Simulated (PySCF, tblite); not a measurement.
**C₅H₆BrF+ (doublet): geometry, infrared bands and EPR parameters**

Aim: predict the infrared bands and EPR parameters of C₅H₆BrF+ (doublet) (`F[C+]1[CH][C@H](Br)CC1`).

Programs: tblite 0.8.0 and PySCF 2.14.0, with density-fitted response routines of our own. Each step states its level of theory. These are calculated values for one molecule in the gas phase, unless marked as measured. Atoms count from 0, in the outputs and in this text.

## Step 1: Starting geometry

13 atoms, charge 1, multiplicity 2; geometry from: force field or distance geometry start.

Bonds of the start (Å): F0–C1 1.36, C1–C2 1.47, C2–C3 1.48, C3–Br4 1.94, C3–C5 1.51, C5–C6 1.52, C6–C1 1.51, C2–H7 1.11, C3–H8 1.11, C5–H9 1.11, C5–H10 1.10, C6–H11 1.09, C6–H12 1.11.

## Step 2: Geometry optimisation with GFN2-xTB

What the job is given:

```
{"job": {"kind": "relax", "xc": "GFN2-xTB", "basis": "xTB"}, "charge": 1, "multiplicity": 2}
F     -0.179600     2.488600    -1.149400
C     -0.172700     1.251100    -0.589800
C     -1.233500     0.237700    -0.568500
C     -0.720100    -0.927600     0.183900
Br    -1.023400    -0.753600     2.089600
C      0.754400    -0.852100    -0.125600
C      0.976800     0.622900     0.170700
H     -2.224500     0.614800    -0.253500
H     -1.135500    -1.917600    -0.101500
H      0.863900    -1.008900    -1.221600
H      1.379300    -1.525300     0.480300
H      1.926900     1.012500    -0.187500
H      0.783500     0.758000     1.255200
```

On the command line:

```bash
OMP_NUM_THREADS=1 python probes_run.py task.json out
```

The driver reads the jobs from task.json and runs them one after another.

**Question.** This job is followed by: GFN2-xTB harmonic vibrations, gas phase; UKS B3LYP, def2-TZVP-core on Br, pcH-1 on C F H, non-relativistic, mean-field spin-orbit, GIAO. Predict these results of the whole session: strongest single infrared mode (GFN2-xTB); zero-point energy (GFN2-xTB); g(iso) (B3LYP); ⟨S²⟩; largest a(iso).

**Answer**, as computed:

```
                                 quantity                   value
strongest single infrared mode (GFN2-xTB)   1518 cm⁻¹, 419 km/mol
             zero-point energy (GFN2-xTB)           59.2 kcal/mol
                           g(iso) (B3LYP)                 2.08202
                                     ⟨S²⟩      0.755 (exact 0.75)
                           largest a(iso)  79Br on Br4, 154.9 MHz
```

The optimisation took 52 steps and gained 1.367 eV; among the close pairs (by a distance rule), C3–Br4 changed most, from 1.938 to 2.078 Å. No mode is imaginary among the 33: a minimum at this level. The strongest single mode, at 1518 cm⁻¹, moves mainly C1. Unscaled tight-binding wavenumbers are off by several per cent, some by more. Its intensities can rank the bands wrongly. The largest spin populations lie on Br4 (0.40 e), C2 (0.31 e). The isotropic g lies 79.7 ppt above the free-electron value. The hyperfine terms hold no scalar relativity, which the heavier nuclei need. These values are for one conformer; the search (at its own cheap level) found 2 more, at 0.00, 0.62 kcal/mol (those within 0.05 may be mirror or relabelled copies), and measured spectra average over such forms.

Wall times with 13 atoms in the input: PySCF, 2.8 min, on one thread of Arm Neoverse V1. The times give a sense of scale. The hosts were shared with other jobs.
